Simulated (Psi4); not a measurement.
**wB97M-V/cc-pVDZ run of [GeF3]− (SMILES [F][Ge-]([F])[F])**

Aim: the vertical ionisation energy of [GeF3]− at wB97M-V/cc-pVDZ, from 2 runs. The job is set up through a QCSchema input.

The calculation is run with Psi4 1.11.

## 1. The system as given

The species is [GeF3]− (4 atoms), meant as a singlet with charge -1. As SMILES, `[F][Ge-]([F])[F]`. The shape comes from GFN2-xTB, which is rough for such elements, and wasn't checked as a minimum.

Bond lengths: Ge1–F2 2.015 Å, Ge1–F3 2.020 Å, Ge1–F4 2.021 Å. Angles: F2–Ge1–F3 101.7°, F2–Ge1–F4 101.8°, F3–Ge1–F4 102.5°.

## 2. A single-point energy at wB97M-V/cc-pVDZ

Contents of f3ge.json:

```json
{
  "schema_name": "qcschema_input",
  "schema_version": 1,
  "molecule": {
    "schema_name": "qcschema_molecule",
    "schema_version": 2,
    "symbols": ["Ge", "F", "F", "F"],
    "geometry": [-0.01453199, 0.00874943, 1.26190241, 3.41326112, -0.0655735, -0.39599211, -1.64035787, 3.00642198, -0.45457362, -1.75835236, -2.94959792, -0.41133669],
    "molecular_charge": -1,
    "molecular_multiplicity": 1,
    "fix_symmetry": "c1",
    "fix_com": true,
    "fix_orientation": true
  },
  "driver": "energy",
  "model": {
    "method": "wb97m-v",
    "basis": "cc-pVDZ"
  },
  "keywords": {
    "puream": true,
    "e_convergence": 1e-09,
    "d_convergence": 1e-08,
    "scf_type": "pk",
    "dft_radial_points": 99,
    "dft_spherical_points": 590
  }
}
```

The run is started by

```
$ psi4 --qcschema f3ge.json -n 1 --memory 1600MB
```

stdout:

```text
[...]
  Running in c1 symmetry.
[...]
  Nuclear repulsion =  267.422101648698742
[...]
  Multiplicity = 1
[...]
  Nalpha       = 30
  Nbeta        = 30
[...]
    Number of basis functions: 69
[...]
   @RKS iter   1: -2376.04055423383079   -4.77350e+00   1.42975e-02 DIIS/ADIIS
[...]
   @RKS iter  12: -2376.46947189867024   -5.45697e-12   3.02955e-09 DIIS
[...]
    Orbital Energies [Eh]
    ---------------------
    Doubly Occupied:
       1A   -399.215869     2A    -49.937168     3A    -44.342660
       4A    -44.342657     5A    -44.341962     6A    -24.626780
       7A    -24.625835     8A    -24.625606     9A     -6.246204
      10A     -4.379909    11A     -4.379872    12A     -4.377220
      13A     -1.169656    14A     -1.169614    15A     -1.166200
      16A     -1.166111    17A     -1.165085    18A     -0.999540
      19A     -0.989884    20A     -0.989214    21A     -0.406510
      22A     -0.279732    23A     -0.279512    24A     -0.258261
      25A     -0.241041    26A     -0.240601    27A     -0.230810
      28A     -0.230454    29A     -0.226386    30A     -0.144819
[...]
  @RKS Final Energy: -2376.46947189867024
   => Energetics <=
    Nuclear Repulsion Energy =            267.4221016486987423
    One-Electron Energy =               -3860.7497445216235974
    Two-Electron Energy =                1302.9140847432106511
    DFT Exchange-Correlation Energy =     -86.3081176799461218
    Empirical Dispersion Energy =           0.0000000000000000
    VV10 Nonlocal Energy =                  0.2522039109905214
    Total Energy =                      -2376.4694718986697808
[...]
 Multipole Moments:
 ------------------------------------------------------------------------------------
     Multipole            Electronic (a.u.)      Nuclear  (a.u.)        Total (a.u.)
 ------------------------------------------------------------------------------------
 L = 1.  Multiply by 2.5417464519 to convert [e a0] to [Debye]
 Dipole X            :          0.3349399           -0.3340657            0.0008742
 Dipole Y            :         -0.1967008            0.2012368            0.0045360
 Dipole Z            :        -28.5349101           29.0237553            0.4888452
 Magnitude           :                                                    0.4888671
[...]
```

The result, in JSON:

```text
{
 "driver": "energy",
 "model": {
  "method": "wb97m-v",
  "basis": "cc-pVDZ"
 },
 "success": true,
 "return_result": -2376.4694718986702,
 "properties": {
  "calcinfo_nbasis": 69,
  "calcinfo_nmo": 69,
  "calcinfo_nalpha": 30,
  "calcinfo_nbeta": 30,
  "calcinfo_natom": 4,
  "nuclear_repulsion_energy": 267.42210164869874,
  "return_energy": -2376.4694718986702,
  "scf_one_electron_energy": -3860.7497445216236,
  "scf_two_electron_energy": 1302.9140847432107,
  "scf_vv10_energy": 0.2522039109905214,
  "scf_xc_energy": -86.30811767994612,
  "scf_dipole_moment": [0.0008742106878161238, 0.004536021236772048, 0.4888452371790848],
  "scf_total_energy": -2376.4694718986702,
  "scf_iterations": 12
 }
}
```

Wall time 58 s (1 thread of Intel Xeon at 2.80GHz (Skylake/Cascade Lake), shared host); peak memory 1.3 GiB.

## 3. Doublet neutral GeF3 at the same level

Contents of input.json:

```json
{
  "schema_name": "qcschema_input",
  "schema_version": 1,
  "molecule": {
    "schema_name": "qcschema_molecule",
    "schema_version": 2,
    "symbols": ["Ge", "F", "F", "F"],
    "geometry": [-0.01453199, 0.00874943, 1.26190241, 3.41326112, -0.0655735, -0.39599211, -1.64035787, 3.00642198, -0.45457362, -1.75835236, -2.94959792, -0.41133669],
    "molecular_charge": 0,
    "molecular_multiplicity": 2,
    "fix_symmetry": "c1",
    "fix_com": true,
    "fix_orientation": true
  },
  "driver": "energy",
  "model": {
    "method": "wb97m-v",
    "basis": "cc-pVDZ"
  },
  "keywords": {
    "reference": "uks",
    "puream": true,
    "e_convergence": 1e-09,
    "d_convergence": 1e-08,
    "scf_type": "pk",
    "dft_radial_points": 99,
    "dft_spherical_points": 590,
    "maxiter": 200
  }
}
```

The run is started by

```
$ psi4 --qcschema input.json -n 1 --memory 1600MB
```

stdout:

```text
[...]
  Running in c1 symmetry.
[...]
  Nuclear repulsion =  267.422101648698742
[...]
  Multiplicity = 2
[...]
  Nalpha       = 30
  Nbeta        = 29
[...]
    Number of basis functions: 69
[...]
   @UKS iter   1: -2375.97005674876391   -4.70300e+00   1.31977e-02 ADIIS/DIIS
[...]
   @UKS iter  16: -2376.30908999269604   -2.27374e-12   6.53227e-09 DIIS
[...]
   @S^2 Observed:                7.668280406E-01
[...]
    Orbital Energies [Eh]
    ---------------------
    Alpha Occupied:
       1A   -399.530811     2A    -50.249879     3A    -44.655917
       4A    -44.655168     5A    -44.655162     6A    -24.914179
       7A    -24.914173     8A    -24.914070     9A     -6.558475
      10A     -4.693092    11A     -4.690662    12A     -4.690610
      13A     -1.480632    14A     -1.480603    15A     -1.479717
      16A     -1.477492    17A     -1.477398    18A     -1.275832
      19A     -1.266352    20A     -1.266336    21A     -0.691798
      22A     -0.558825    23A     -0.558498    24A     -0.525800
      25A     -0.509525    26A     -0.509244    27A     -0.496942
      28A     -0.496820    29A     -0.493190    30A     -0.446622
    Alpha Virtual:
[...]
  @UKS Final Energy: -2376.30908999269604
   => Energetics <=
    Nuclear Repulsion Energy =            267.4221016486987423
    One-Electron Energy =               -3843.6505519064512555
    Two-Electron Energy =                1285.7386641406719718
    DFT Exchange-Correlation Energy =     -86.0687217189776135
    Empirical Dispersion Energy =           0.0000000000000000
    VV10 Nonlocal Energy =                  0.2494178433623323
    Total Energy =                      -2376.3090899926960446
[...]
 Multipole Moments:
 ------------------------------------------------------------------------------------
     Multipole            Electronic (a.u.)      Nuclear  (a.u.)        Total (a.u.)
 ------------------------------------------------------------------------------------
 L = 1.  Multiply by 2.5417464519 to convert [e a0] to [Debye]
 Dipole X            :          0.3162249           -0.3340657           -0.0178408
 Dipole Y            :         -0.1908968            0.2012368            0.0103400
 Dipole Z            :        -27.5267734           29.0237553            1.4969820
 Magnitude           :                                                    1.4971240
[...]
```

The result, in JSON:

```text
{
 "driver": "energy",
 "model": {
  "method": "wb97m-v",
  "basis": "cc-pVDZ"
 },
 "success": true,
 "return_result": -2376.309089992696,
 "properties": {
  "calcinfo_nbasis": 69,
  "calcinfo_nmo": 69,
  "calcinfo_nalpha": 30,
  "calcinfo_nbeta": 29,
  "calcinfo_natom": 4,
  "nuclear_repulsion_energy": 267.42210164869874,
  "return_energy": -2376.309089992696,
  "scf_one_electron_energy": -3843.6505519064513,
  "scf_two_electron_energy": 1285.738664140672,
  "scf_vv10_energy": 0.24941784336233228,
  "scf_xc_energy": -86.06872171897761,
  "scf_dipole_moment": [-0.017840810663728557, 0.010339991473593324, 1.496981951373563],
  "scf_total_energy": -2376.309089992696,
  "scf_iterations": 16
 }
}
```

Wall time 77 s (1 thread of Intel Xeon at 2.80GHz (Skylake/Cascade Lake), shared host); peak memory 1.3 GiB.

## 4. Results

Level: wB97M-V/cc-pVDZ.

```
                                                              quantity           value
                                         singlet [GeF3]−: total energy  -2376.46947 Eh
                                          singlet [GeF3]−: HOMO energy        -3.94 eV
                                          singlet [GeF3]−: LUMO energy         7.57 eV
singlet [GeF3]−: HOMO–LUMO gap (to an unbound level, set by the basis)        11.51 eV
                                    doublet neutral GeF3: total energy  -2376.30909 Eh
                                   doublet neutral GeF3: dipole moment          3.81 D
              doublet neutral GeF3: HOMO energy (highest over α and β)       -12.15 eV
               doublet neutral GeF3: LUMO energy (lowest over α and β)        -4.79 eV
                                            doublet neutral GeF3: ⟨S²⟩           0.767
                   vertical ionisation energy (to the doublet neutral)        4.364 eV
```

The vertical ionisation energy comes to 4.36 eV (421 kJ/mol). The negative HOMO energy of the first species, 3.94 eV, lies 0.42 eV below that difference.
